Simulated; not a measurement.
# C₂H₄BFSi: geometry optimisation

Aim: relax C₂H₄BFSi at this level.

The runs use an electronic-structure code; RKS SPW92 (LDA)/def2-SVP.

## 1. Starting geometry

SMILES `FC1=CB[SiH2]1`, 9 atoms, charge 0, spin multiplicity 1.

Atoms are counted from 1 here; the program's logs count them from 0.

Bond lengths: F1–C2 1.330 Å, C2–C3 1.381 Å, C2–Si5 1.921 Å, C3–B4 1.537 Å, C3–H6 1.105 Å, B4–Si5 2.032 Å, B4–H7 1.212 Å, Si5–H8 1.508 Å, Si5–H9 1.508 Å. Angles: F1–C2–C3 125.3°, F1–C2–Si5 135.1°, C3–C2–Si5 99.6°, C2–C3–B4 101.0°, C2–C3–H6 125.1°, B4–C3–H6 133.8°, C3–B4–Si5 89.9°, C3–B4–H7 130.2°, Si5–B4–H7 139.9°, C2–Si5–B4 69.5°, C2–Si5–H8 114.0°, C2–Si5–H9 114.0°, B4–Si5–H8 122.8°, B4–Si5–H9 122.7°, H8–Si5–H9 107.9°.

Coordinates:

```mol
C2H4BFSi
  3D, bonds by distance, orders not assigned

  9  9  0  0  0  0  0  0  0  0999 V2000
    0.4402   -0.4880    2.2893 F   0  0
    0.2615   -0.2281    0.9976 C   0  0
    1.2440   -0.2878    0.0291 C   0  0
    0.4453    0.1013   -1.2250 B   0  0
   -1.2321    0.2896   -0.0931 Si  0  0
    2.3019   -0.5520    0.2113 H   0  0
    0.8018    0.2089   -2.3781 H   0  0
   -2.3525   -0.7190   -0.1193 H   0  0
   -1.8216    1.6287    0.2712 H   0  0
  1  2  8  0
  2  3  8  0
  2  5  8  0
  3  4  8  0
  3  6  8  0
  4  5  8  0
  4  7  8  0
  5  8  8  0
  5  9  8  0
M  END
```

## 2. Relaxation

Input file input.yaml:

```yaml
crystal:
  periodic: [false, false, false]
  atoms:
    - { symbol: F, position_ang: [0.440166, -0.488018, 2.289258] }
    - { symbol: C, position_ang: [0.261531, -0.228086, 0.997595] }
    - { symbol: C, position_ang: [1.244008, -0.287828, 0.029094] }
    - { symbol: B, position_ang: [0.445313, 0.101319, -1.225045] }
    - { symbol: Si, position_ang: [-1.232125, 0.289621, -0.093133] }
    - { symbol: H, position_ang: [2.301887, -0.552008, 0.211342] }
    - { symbol: H, position_ang: [0.801797, 0.20885, -2.37813] }
    - { symbol: H, position_ang: [-2.352467, -0.718995, -0.119253] }
    - { symbol: H, position_ang: [-1.821611, 1.628745, 0.271173] }
basis:
  gaussian: { orbitals: def2-SVP }
hamiltonian:
  xc: lda
output:
  forces: true
relax:
  f_tol: 0.003
  max_steps: 120
```

The run is started by

```bash
$ dft run input.yaml --threads 1 --pin off --max-ram 2560MiB --backend cpu --events-out ev --progress --plain --runs-dir out
```

Standard output, shortened:

```text
Warning: RAYON_NUM_THREADS=1 ignored (pool sized by the plan → 1); use --threads N
[...]
Functional definition: SPW92
[...]
1046 factors; their error is unknown
[...]
mean field -13324.95519228 eV, -489.6830713373 hartree, gradient 5.5e-5 eV, S^2 0.000000; 0 other end points of the search recorded, 0 dependent functions left out
[...]
reference -13324.95522242 eV, -489.6830724450 hartree; 22, 22 occupied and 72, 72 virtual orbitals, 1046 factors
relax step   1: F+E_penalty+E_count = -13324.95519228 eV  Δ(F+E_penalty+E_count) = +0.000e0 eV  max|allowed force component| = 8.880e-1 eV/Å  Δτ_max = 0.0000 Å  (28 SCF iters, accepted)
[...]
relax step   5: F+E_penalty+E_count = -13324.97293036 eV  Δ(F+E_penalty+E_count) = -7.925e-5 eV  max|allowed force component| = 3.582e-3 eV/Å  Δτ_max = 0.0021 Å  (21 SCF iters, accepted)
[...]
relax step   6: F+E_penalty+E_count = -13324.97293070 eV  Δ(F+E_penalty+E_count) = -3.417e-7 eV  max|allowed force component| = 4.124e-4 eV/Å  Δτ_max = 0.0002 Å  (19 SCF iters, accepted)
1046 factors; their error is unknown
[...]
mean field -13324.97293070 eV, -489.6837232122 hartree, gradient 1.8e-5 eV, S^2 0.000000; 1 other end points of the search recorded, 0 dependent functions left out
[...]
reference -13324.97296083 eV, -489.6837243195 hartree; 22, 22 occupied and 72, 72 virtual orbitals, 1046 factors
Total energy: -13324.97296083 eV, -489.6837243195 hartree
Atom 0 at     0.435853    -0.478075     2.263295 Å, force    -0.000075    -0.000027     0.000167 eV/Å
Atom 1 at     0.258735    -0.226554     0.991278 Å, force    -0.000130     0.000053    -0.000011 eV/Å
Atom 2 at     1.235329    -0.286364     0.029081 Å, force     0.000225     0.000023    -0.000323 eV/Å
Atom 3 at     0.444096     0.099248    -1.215403 Å, force     0.000367    -0.000159     0.000412 eV/Å
Atom 4 at    -1.222704     0.287318    -0.091983 Å, force     0.000005    -0.000026     0.000003 eV/Å
Atom 5 at     2.293341    -0.556035     0.217391 Å, force    -0.000321     0.000115    -0.000258 eV/Å
Atom 6 at     0.800146     0.211890    -2.371550 Å, force    -0.000048     0.000004     0.000025 eV/Å
Atom 7 at    -2.342539    -0.723970    -0.115320 Å, force    -0.000015     0.000049    -0.000003 eV/Å
Atom 8 at    -1.813757     1.626140     0.276112 Å, force    -0.000008    -0.000033    -0.000012 eV/Å
Dipole moment:     0.067198    -0.021575     0.038564 e Å
```

It took 29 s on 1 thread of Intel Xeon at 2.50GHz (Skylake/Cascade Lake), shared host; peak memory 0.15 GiB.

Relaxation path:

| step | energy from step 1 (eV) | largest force component (eV/Å) |
| --- | --- | --- |
| 1 | 0.0000 | 0.8880 |
| 2 | -0.0149 | 0.3802 |
| 3 | -0.0167 | 0.1114 |
| 4 | -0.0177 | 0.0511 |
| 5 | -0.0177 | 0.0036 |
| 6 | -0.0177 | 0.0004 |

Bonds that changed most:

| bond | before (Å) | after (Å) | change (Å) |
| --- | --- | --- | --- |
| F1–C2 | 1.330 | 1.309 | -0.021 |
| C2–Si5 | 1.921 | 1.906 | -0.015 |
| B4–Si5 | 2.032 | 2.019 | -0.014 |
| C3–B4 | 1.537 | 1.524 | -0.013 |
| C2–C3 | 1.381 | 1.372 | -0.009 |
| B4–H7 | 1.212 | 1.215 | +0.003 |
| C3–H6 | 1.105 | 1.108 | +0.002 |
| Si5–H8 | 1.508 | 1.509 | +0.001 |

## 3. Results

| quantity | value |
| --- | --- |
| energy gained | 0.0177 eV |
| root mean square move | 0.013 Å |
| dipole moment | 0.39 D |

In words: Bond lengths: F1–C2 1.309 Å, C2–C3 1.372 Å, C2–Si5 1.906 Å, C3–B4 1.524 Å, C3–H6 1.108 Å, B4–Si5 2.019 Å, B4–H7 1.215 Å, Si5–H8 1.509 Å, Si5–H9 1.509 Å. Angles: F1–C2–C3 125.2°, F1–C2–Si5 135.2°, C3–C2–Si5 99.6°, C2–C3–B4 101.1°, C2–C3–H6 124.8°, B4–C3–H6 134.1°, C3–B4–Si5 89.9°, C3–B4–H7 130.4°, Si5–B4–H7 139.7°, C2–Si5–B4 69.5°, C2–Si5–H8 113.9°, C2–Si5–H9 113.9°, B4–Si5–H8 122.8°, B4–Si5–H9 122.8°, H8–Si5–H9 107.9°. No frequencies were computed here.
